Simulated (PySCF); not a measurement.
# C₃H₇BO₂Si: runs on many settings, part 2 of 2

PySCF 2.14.0. Atoms count from 0.

## 4. TDDFT and polarisability: BP86/ANO-RCC-VDZP

The job: settings as JSON, then the geometry in Å.

```
{"job": {"kind": "uv", "xc": "BP86", "basis": "ANO-RCC-VDZP", "nstates": 6, "ntriplets": 5, "tda": false, "grid": 4, "scf": {"guess": "atom"}}, "charge": 0, "multiplicity": 1}
C      3.298633    -0.325165     0.808480
C      1.967350     0.006842     0.348761
C      0.861430     0.285760    -0.041283
Si    -0.845591     0.680980    -0.622015
B     -2.275133    -0.186589     0.430335
O     -1.975376    -1.258500     1.191850
O     -3.586474     0.205991     0.445231
H      3.746297    -1.063979     0.143807
H      3.925100     0.566894     0.816585
H      3.255090    -0.737748     1.816525
H     -0.943604     2.161957    -0.609658
H     -0.878246     0.334030    -2.060889
H     -2.718045    -1.635971     1.669708
H     -3.832109     0.965026    -0.079579
```

Level: TDDFT BP86/ANO-RCC-VDZP, vertical, gas phase, core orbitals frozen in the response.

The program printed:

```text
final grid: 309328 points
cycle   1  E = -582.7427618957  dE =  1.559e+00  |g| = 1.598e+00  |ddm| = 5.416e+00
cycle   2  E = -581.3745453545  dE =  1.368e+00  |g| = 2.902e+00  |ddm| = 4.182e+00
cycle   3  E = -583.3123519826  dE = -1.938e+00  |g| = 4.339e-01  |ddm| = 3.292e+00
cycle   4  E = -583.3378352006  dE = -2.548e-02  |g| = 3.098e-01  |ddm| = 6.723e-01
cycle   5  E = -583.3548752987  dE = -1.704e-02  |g| = 1.719e-01  |ddm| = 4.172e-01
cycle   6  E = -583.3621334576  dE = -7.258e-03  |g| = 3.153e-02  |ddm| = 1.690e-01
cycle   7  E = -583.3623815865  dE = -2.481e-04  |g| = 1.334e-02  |ddm| = 3.663e-02
cycle   8  E = -583.3624157190  dE = -3.413e-05  |g| = 3.335e-03  |ddm| = 1.268e-02
cycle   9  E = -583.3624183763  dE = -2.657e-06  |g| = 8.261e-04  |ddm| = 3.471e-03
cycle  10  E = -583.3624185598  dE = -1.834e-07  |g| = 3.029e-04  |ddm| = 1.110e-03
cycle  11  E = -583.3624185831  dE = -2.331e-08  |g| = 1.244e-04  |ddm| = 4.244e-04
cycle  12  E = -583.3624185869  dE = -3.845e-09  |g| = 1.287e-05  |ddm| = 1.263e-04
cycle  13  E = -583.3624185869  dE = -1.342e-11  |g| = 1.124e-05  |ddm| = 2.590e-05
converged SCF energy = -583.3624185869

Static polarisability (au): isotropic 81.360, principal 55.379 71.738 116.964

Singlet excitations
state   eV       nm        f      main configurations
  1   4.9462    250.7   0.00242   H->L 0.93
  2   5.0377    246.1   0.01192   H-1->L 0.91
  3   5.6421    219.7   0.00350   H->L+1 0.99
  4   5.7062    217.3   0.00084   H-1->L+1 0.99
  5   5.8719    211.1   0.00157   H->L+2 0.68, H-1->L+2 0.20, H->L+3 0.11
  6   5.9565    208.1   0.00205   H-1->L+2 0.65, H->L+3 0.18

Triplet excitations (Tamm-Dancoff, eV): 4.6541 4.7486 5.1230 5.4450 5.5273
```

It took 89 s on 1 thread of Intel Xeon Platinum 8488C, shared host.

The orbitals next to the gap, with their largest atomic shares:

| orbital | eV | atoms |
| --- | --- | --- |
| HOMO−3 | -7.89 | O5 43 %, O6 39 %, B4 10 % |
| HOMO−2 | -7.50 | Si3 29 %, B4 22 %, O6 16 % |
| HOMO−1 | -6.13 | C2 40 %, C1 37 %, Si3 7 % |
| HOMO | -6.05 | C2 36 %, C1 35 %, Si3 8 % |
| LUMO | -1.19 | B4 35 %, Si3 27 %, O5 10 % |
| LUMO+1 | -0.43 | H13 43 %, Si3 15 %, O6 14 % |
| LUMO+2 | -0.25 | Si3 24 %, C1 15 %, C2 14 % |

With each of the 6 states as a Gaussian band of 0.4 eV half-width at 1/e, the curve within the window shown has maxima at 246 nm (ε 590) L/(mol cm). Beyond the last state computed it falls off for lack of states. The curve at chosen wavelengths:

```
 nm  ε (L/mol/cm)
198            91
201           136
205           202
208           246
212           289
215           307
219           318
222           325
226           347
229           379
233           440
236           492
240           554
243           584
247           591
250           570
254           511
257           451
261           363
264           296
268           216
271           166
275           112
278            81
282            51
285            35
```

Leading natural transition orbitals of singlet state 2: the hole lies on C1, C2 about 41 % each; the particle on B4 44 %; Si3 14 %; H11 10 %.

Leading natural transition orbitals of singlet state 1: the hole lies on C1, C2 about 40 % each; the particle on B4 40 %; Si3 15 %; H11 11 %.

Ground-state properties from the same run:

| property | computed |
| --- | --- |
| dipole moment (D) | 0.73 |
| polarisability (Å³) | 12.06 |
| HOMO–LUMO gap (eV) | 4.86 |
| −ε(HOMO) (eV) | 6.05 |

## 5. Ultraviolet spectrum: PBE0/def2-SVPD

The job, as its differences from that of step 4:

```diff
@@ -1,2 +1,2 @@
-{"job": {"kind": "uv", "xc": "BP86", "basis": "ANO-RCC-VDZP", "nstates": 6, "ntriplets": 5, "tda": false, "grid": 4, "scf": {"guess": "atom"}}, "charge": 0, "multiplicity": 1}
+{"job": {"kind": "uv", "xc": "PBE0", "basis": "def2-SVPD", "nstates": 1, "ntriplets": 2, "tda": true, "scf": {"aux": "sto-3g", "max_cycle": 58}}, "charge": 0, "multiplicity": 1}
 C      3.298633    -0.325165     0.808480
```

Level: TDA PBE0/def2-SVPD, vertical, gas phase, core orbitals frozen in the response.

The program printed:

```text
final grid: 116784 points
cycle   1  E = -586.7633267324  dE =  5.097e-01  |g| = 5.056e-01  |ddm| = 7.804e+00
cycle   2  E = -586.7874900997  dE = -2.416e-02  |g| = 4.755e-01  |ddm| = 3.656e+00
cycle   3  E = -586.8348730431  dE = -4.738e-02  |g| = 1.315e-01  |ddm| = 1.180e+00
cycle   4  E = -586.8368285087  dE = -1.955e-03  |g| = 1.008e-01  |ddm| = 5.762e-01
cycle   5  E = -586.8394986948  dE = -2.670e-03  |g| = 2.288e-02  |ddm| = 3.434e-01
cycle   6  E = -586.8396299855  dE = -1.313e-04  |g| = 3.656e-03  |ddm| = 7.326e-02
cycle   7  E = -586.8396338993  dE = -3.914e-06  |g| = 8.776e-04  |ddm| = 1.783e-02
cycle   8  E = -586.8396341381  dE = -2.389e-07  |g| = 2.776e-04  |ddm| = 4.451e-03
cycle   9  E = -586.8396341557  dE = -1.752e-08  |g| = 1.375e-04  |ddm| = 9.900e-04
cycle  10  E = -586.8396341609  dE = -5.254e-09  |g| = 3.935e-05  |ddm| = 4.109e-04
cycle  11  E = -586.8396341616  dE = -6.705e-10  |g| = 1.297e-05  |ddm| = 1.659e-04
converged SCF energy = -586.8396341616

Static polarisability (au): isotropic 73.236, principal 53.047 64.973 101.688

Singlet excitations
state   eV       nm        f      main configurations
  1   5.7059    217.3   0.00237   H->L 0.51, H->L+2 0.23, H-1->L+1 0.19

Triplet excitations (Tamm-Dancoff, eV): 5.4426 5.6354
```

Run time: 18 s. Hardware: 1 thread of Intel Xeon Platinum 8488C, shared host.

A normal end doesn't make this result sound: the fitting basis sto-3g is not made for Coulomb and exchange fitting here. Its HOMO lies at -7.25 eV, against -6.05 eV in step 4 (BP86/ANO-RCC-VDZP), a different level, so the two don't compare directly.

## 6. Indirect couplings: PBE00/6-31G*

The job, as its differences from that of step 5:

```diff
@@ -1,2 +1,2 @@
-{"job": {"kind": "uv", "xc": "PBE0", "basis": "def2-SVPD", "nstates": 1, "ntriplets": 2, "tda": true, "scf": {"aux": "sto-3g", "max_cycle": 58}}, "charge": 0, "multiplicity": 1}
+{"job": {"kind": "j", "xc": "PBE00", "basis": "6-31G*", "scf": {"max_cycle": 58}}, "charge": 0, "multiplicity": 1}
 C      3.298633    -0.325165     0.808480
```

Level: PBE00/6-31G*.

The program printed:

```text
KeyError: "LibXCFunctional: name 'PBE00' not found."
```

Wall time 0.17 s (1 thread of Intel Xeon Platinum 8488C, shared host).

Why it failed: No functional is called PBE00: the name is misspelt. Cure: type the name correctly.

## 7. Outcome

The summary covers parts 1 to 2.

| quantity | value |
| --- | --- |
| 13C shifts against TMS (PBE0/ANO-RCC-VDZP) | 107.5, 72.1, 3.3 ppm |
| 1H shifts against TMS (PBE0/ANO-RCC-VDZP, means over atoms taken as alike) | 5.38, 4.31, 2.14 ppm |
| 29Si shifts against TMS (PBE0/ANO-RCC-VDZP) | -113.3 ppm |
| 11B shifts against BF3·OEt2 (PBE0/ANO-RCC-VDZP) | 29.8 ppm |
| 17O shifts against H2O (PBE0/ANO-RCC-VDZP, means over atoms taken as alike) | 147.8 ppm |
| potential on the surface of density 0.002 e/bohr³, 1st and 99th percentile | -1.35 V and 2.45 V |
| largest coupling of the table (CAM-B3LYP/cc-pVDZ) | 1J(Si,H) Si3–H10, -161.7 Hz (mean over like pairs) |
| lowest singlet (BP86/ANO-RCC-VDZP) | 4.95 eV (251 nm), f = 0.002 |
| brightest single state of those computed | state 2, 5.04 eV, f = 0.012 |
| lowest triplet | 4.65 eV |
| property runs in this session | 5, of which 1 failed and 1 gave unsound results |

**Reading.** Single values in the summary come from the first sound run of each kind (PBE0/ANO-RCC-VDZP; CAM-B3LYP/cc-pVDZ; BP86/ANO-RCC-VDZP), which need not be the best level. At PBE0/ANO-RCC-VDZP: The largest span, 277 ppm, is at C1, where the paramagnetic term is -174 ppm. In the run at CAM-B3LYP/cc-pVDZ, the largest coupling of the table is Si3–H10 (mean over like pairs), -161.7 Hz, of which the Fermi-contact term gives -162.1 Hz. Couplings across rotatable bonds belong to this one conformer; where others are populated, the observed values are averages. The first singlet state (HOMO→LUMO 0.93) lies at 4.95 eV and is weak; of the 6 states computed, the strongest absorption comes from state 2 at 5.04 eV. The lowest triplet lies 0.29 eV below the lowest singlet (triplets in Tamm-Dancoff, singlets in full TDDFT). The lowest singlet moves an electron between orbitals on different atoms, a charge-transfer state, which BP86 without long-range exact exchange places too low; its energy and rank are unsure. Couplings from bases without tight functions are rough.
